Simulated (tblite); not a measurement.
**B2PNH8 (SMILES [BH2-]1[NH2+][BH2-][PH2+]1) at IPEA1-xTB**

What is the solvation energy at fixed shape (ALPB, thf) of B2PNH8 at IPEA1-xTB? The job is set up through a Python script.

The results are computed with tblite 0.8.0.

### 1 Starting point

B2PNH8 has 12 atoms, charge 0, and is taken as a singlet. As SMILES, `[BH2-]1[NH2+][BH2-][PH2+]1`. The shape is that of a GFN2-xTB optimisation.

Bond lengths: B1–N2 1.610 Å, N2–B3 1.610 Å, B1–P4 1.944 Å, B3–P4 1.944 Å, B1–H5 1.186 Å, B1–H6 1.187 Å, N2–H7 1.013 Å, N2–H8 1.013 Å, B3–H9 1.186 Å, B3–H10 1.187 Å, P4–H11 1.383 Å, P4–H12 1.384 Å. Some angles: B1–N2–B3 100.1°, N2–B1–P4 90.5°, N2–B3–P4 90.5°, B1–P4–B3 78.8°, B1–N2–H7 112.4°, B1–N2–H8 112.5°, B3–N2–H7 112.4°, B3–N2–H8 112.5°, N2–B1–H5 111.7°, N2–B1–H6 111.6°.

### 2 A calculation of the kind “dissociation” at IPEA1-xTB

Input file xtb_job.py:

```python
import json
import numpy as np
from tblite.interface import Calculator

symbols = ["B", "N", "B", "P", "H", "H", "H", "H", "H", "H", "H", "H"]
numbers = np.array([5, 7, 5, 15, 1, 1, 1, 1, 1, 1, 1, 1])
positions = np.array([  # bohr
    [-1.702851, -0.138574, 1.611388],
    [1.300453, -0.614955, 1.696880],
    [2.017850, -0.025927, -1.200845],
    [-1.497532, 0.726260, -1.953051],
    [-2.305334, 1.593871, 2.900522],
    [-2.849518, -2.030643, 1.976597],
    [2.191024, 0.556033, 2.921970],
    [1.745313, -2.403977, 2.214022],
    [3.355171, 1.764702, -1.377610],
    [2.753425, -1.861172, -2.258695],
    [-2.202910, 3.099642, -2.792108],
    [-2.805128, -0.665259, -3.739088],
])

def run(atoms, charge, uhf):
    xtb = Calculator("IPEA1-xTB", numbers[atoms], positions[atoms], charge=charge, uhf=uhf)
    xtb.set("verbosity", 0)
    return xtb.singlepoint()

result = run(list(range(len(numbers))), 0, 0)
a, b = [0, 1, 2, 3, 4, 5, 6, 7, 9, 10, 11], [8]  # atoms on either side of the bond
channels = [[0, 1, 0, 1], [1, 0, -1, 0]]  # charge and unpaired electrons of a, then of b
print(f"whole molecule: E = {result.get('energy'):.8f} Eh")
print("fragment a:", " ".join(symbols[i] for i in a), "  fragment b:", " ".join(symbols[i] for i in b))
de = []
for qa, na, qb, nb in channels:
    ea, eb = run(a, qa, na).get("energy"), run(b, qb, nb).get("energy")
    de.append(float(ea + eb - result.get("energy")))
    print(f"a({qa:+d}, {na}) + b({qb:+d}, {nb}): E(a) = {ea:.6f}, E(b) = {eb:.6f} Eh, snapping energy {de[-1] * 27.211386:.3f} eV")
out = {k: np.asarray(result.get(k)).tolist() for k in ("energy", "gradient", "charges", "dipole", "orbital-energies", "orbital-occupations")}
out.update(symbols=symbols, positions=(positions * 0.529177210903).tolist(), snap=de)
json.dump(out, open("results.json", "w"))
```

Launch:

```sh
$ python xtb_job.py
```

Standard output:

```text
whole molecule: E = -14.17082077 Eh
fragment a: B N B P H H H H H H H   fragment b: H
a(+0, 1) + b(+0, 1): E(a) = -13.472943, E(b) = -0.386674 Eh, snapping energy 8.468 eV
a(+1, 0) + b(-1, 0): E(a) = -13.023443, E(b) = -0.620929 Eh, snapping energy 14.325 eV
```

It took 0.46 s on 1 thread of Intel Xeon at 2.50GHz (Skylake/Cascade Lake), shared host.

### 3 A calculation of the kind “dissociation” at IPEA1-xTB (ALPB thf)

Input file job.py:

```python
import json
import numpy as np
from tblite.interface import Calculator

symbols = ["B", "N", "B", "P", "H", "H", "H", "H", "H", "H", "H", "H"]
numbers = np.array([5, 7, 5, 15, 1, 1, 1, 1, 1, 1, 1, 1])
positions = np.array([
    [-0.901110, -0.073330, 0.852710],
    [0.688170, -0.325420, 0.897950],
    [1.067800, -0.013720, -0.635460],
    [-0.792460, 0.384320, -1.033510],
    [-1.219930, 0.843440, 1.534890],
    [-1.507900, -1.074570, 1.045970],
    [1.159440, 0.294240, 1.546240],
    [0.923580, -1.272130, 1.171610],
    [1.775480, 0.933840, -0.729000],
    [1.457050, -0.984890, -1.195250],
    [-1.165730, 1.640260, -1.477520],
    [-1.484410, -0.352040, -1.978640],
]) / 0.52917721  # angstrom to bohr

def run(atoms, charge, uhf):
    calc = Calculator("IPEA1-xTB", numbers[atoms], positions[atoms], charge=charge, uhf=uhf)
    calc.set("verbosity", 0)
    calc.add("alpb-solvation", "thf")
    return calc.singlepoint()

sp = run(list(range(len(numbers))), 0, 0)
a, b = [0, 1, 2, 3, 5, 6, 7, 8, 9, 10, 11], [4]  # atoms on either side of the bond
channels = [[0, 1, 0, 1], [1, 0, -1, 0]]  # charge and unpaired electrons of a, then of b
print(f"whole molecule: E = {sp.get('energy'):.8f} Eh")
print("fragment a:", " ".join(symbols[i] for i in a), "  fragment b:", " ".join(symbols[i] for i in b))
de = []
for qa, na, qb, nb in channels:
    ea, eb = run(a, qa, na).get("energy"), run(b, qb, nb).get("energy")
    de.append(float(ea + eb - sp.get("energy")))
    print(f"a({qa:+d}, {na}) + b({qb:+d}, {nb}): E(a) = {ea:.6f}, E(b) = {eb:.6f} Eh, snapping energy {de[-1] * 27.211386:.3f} eV")
out = {k: np.asarray(sp.get(k)).tolist() for k in ("energy", "gradient", "charges", "dipole", "orbital-energies", "orbital-occupations")}
out.update(symbols=symbols, positions=(positions * 0.529177210903).tolist(), snap=de)
json.dump(out, open("results.json", "w"))
```

Launch:

```sh
$ python job.py
```

Standard output:

```text
whole molecule: E = -14.18107457 Eh
fragment a: B N B P H H H H H H H   fragment b: H
a(+0, 1) + b(+0, 1): E(a) = -13.483951, E(b) = -0.383521 Eh, snapping energy 8.534 eV
a(+1, 0) + b(-1, 0): E(a) = -13.110773, E(b) = -0.788902 Eh, snapping energy 7.657 eV
```

Wall time 0.44 s (1 thread of Intel Xeon at 2.50GHz (Skylake/Cascade Lake), shared host).

### 4 Outcome

Level: IPEA1-xTB.

```
                                        quantity         value
                         gas phase: total energy  -14.17082 Eh
                        gas phase: dipole moment        1.05 D
                          gas phase: HOMO energy     -12.40 eV
                          gas phase: LUMO energy      -6.65 eV
                        gas phase: HOMO–LUMO gap       5.76 eV
             gas phase: largest force on an atom    1.818 eV/Å
                         ALPB, thf: total energy  -14.18107 Eh
                        ALPB, thf: dipole moment        1.06 D
                          ALPB, thf: HOMO energy     -12.10 eV
                          ALPB, thf: LUMO energy      -6.34 eV
                        ALPB, thf: HOMO–LUMO gap       5.76 eV
             ALPB, thf: largest force on an atom    1.922 eV/Å
energy change from gas to solvent at fixed shape     -0.279 eV
```

What this shows: The solvent model (ALPB, thf) lowers the energy by 0.28 eV (−6.4 kcal/mol) at the same shape. The largest force (ALPB, thf) is 1.92 eV/Å: the shape isn't a stationary point for this species at this level. The largest force (gas phase) is 1.82 eV/Å: the shape isn't a stationary point for this species at this level.
